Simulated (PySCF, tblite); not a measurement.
# C₅H₈FGe radical: geometry, infrared bands and EPR parameters

Aim: predict the infrared bands and EPR parameters of C₅H₈FGe radical (`FCC1=C[CH2][GeH2][CH]1`).

Programs: tblite 0.8.0 and PySCF 2.14.0, with density-fitted response routines of our own. Each step states its level of theory. These are calculated values for one molecule in the gas phase, unless marked as measured. Atoms are numbered from 0 throughout.

### 1 The molecule as given

15 atoms, charge 0, multiplicity 2; geometry from: force field or distance geometry start.

Bonds of the start (Å): F0–C1 1.40, C1–C2 1.49, C2–C3 1.34, C3–C4 1.50, C4–Ge5 1.93, Ge5–C6 1.93, C6–C2 1.51, C1–H7 1.10, C1–H8 1.11, C3–H9 1.09, C4–H10 1.12, C4–H11 1.11, Ge5–H12 1.56, Ge5–H13 1.55, C6–H14 1.12.

### 2 Geometry optimisation with GFN2-xTB

What the job is given:

```
{"job": {"kind": "relax", "xc": "GFN2-xTB", "basis": "xTB"}, "charge": 0, "multiplicity": 2}
F      2.681700    -1.227300     0.562200
C      2.194900    -0.387200    -0.444300
C      0.764000    -0.073500    -0.183200
C     -0.181100    -1.030000    -0.194400
C     -1.610200    -0.668900     0.068200
Ge    -1.593500     1.243700     0.288200
C      0.322700     1.349100     0.055700
H      2.316000    -0.891300    -1.413600
H      2.813900     0.533600    -0.444000
H      0.082800    -2.076900    -0.356000
H     -2.237700    -0.944800    -0.814800
H     -1.984800    -1.164900     0.983500
H     -2.019100     1.654300     1.734000
H     -2.335600     1.962100    -0.861200
H      0.781700     1.729900     0.997900
```

Command:

```
$ OMP_NUM_THREADS=1 python probes_run.py task.json out
```

The driver reads the jobs from task.json and runs them one after another.

**Question.** This job is followed by: GFN2-xTB harmonic vibrations, gas phase; UKS B3LYP, def2-TZVP-core on Ge, pcH-1 on C F H, non-relativistic, mean-field spin-orbit, GIAO. What will the session give for the following? strongest single infrared mode (GFN2-xTB); zero-point energy (GFN2-xTB); g(iso) (B3LYP); ⟨S²⟩; largest a(iso) (averaged by class); potential on the surface of density 0.002 e/bohr³, 1st and 99th percentile.

As calculated:

| quantity | value |
| --- | --- |
| strongest single infrared mode (GFN2-xTB) | 1972 cm⁻¹, 501 km/mol |
| zero-point energy (GFN2-xTB) | 66.7 kcal/mol |
| g(iso) (B3LYP) | 2.00195 |
| ⟨S²⟩ | 0.774 (exact 0.75) |
| largest a(iso) (averaged by class) | 13C on C6, 58.2 MHz |
| potential on the surface of density 0.002 e/bohr³, 1st and 99th percentile | -1.00 V and 0.96 V |

In words: Over 135 steps the energy fell by 0.983 eV; of the close pairs, C2–C6 changed most, 1.509 to 1.392 Å. All 39 modes are real, so the xTB geometry is a minimum. The strongest single mode, at 1972 cm⁻¹, moves mainly H12 and H13. Unscaled tight-binding wavenumbers are off by several per cent, some by more. Its intensities can rank the bands wrongly. The largest spin populations lie on C6 (0.68 e), C3 (0.62 e). The isotropic g lies 0.4 ppt below the free-electron value. The hyperfine terms hold no scalar relativity, which the heavier nuclei need. These values are for one conformer; the search (at its own cheap level) found 1 more, at 0.77 kcal/mol, and measured spectra average over such forms.

Wall time of the runs with 15 atoms in the input: PySCF, 4 min. They ran on one thread of Arm Neoverse V1. Each time covers all that its run computed. The hosts were shared with other jobs.
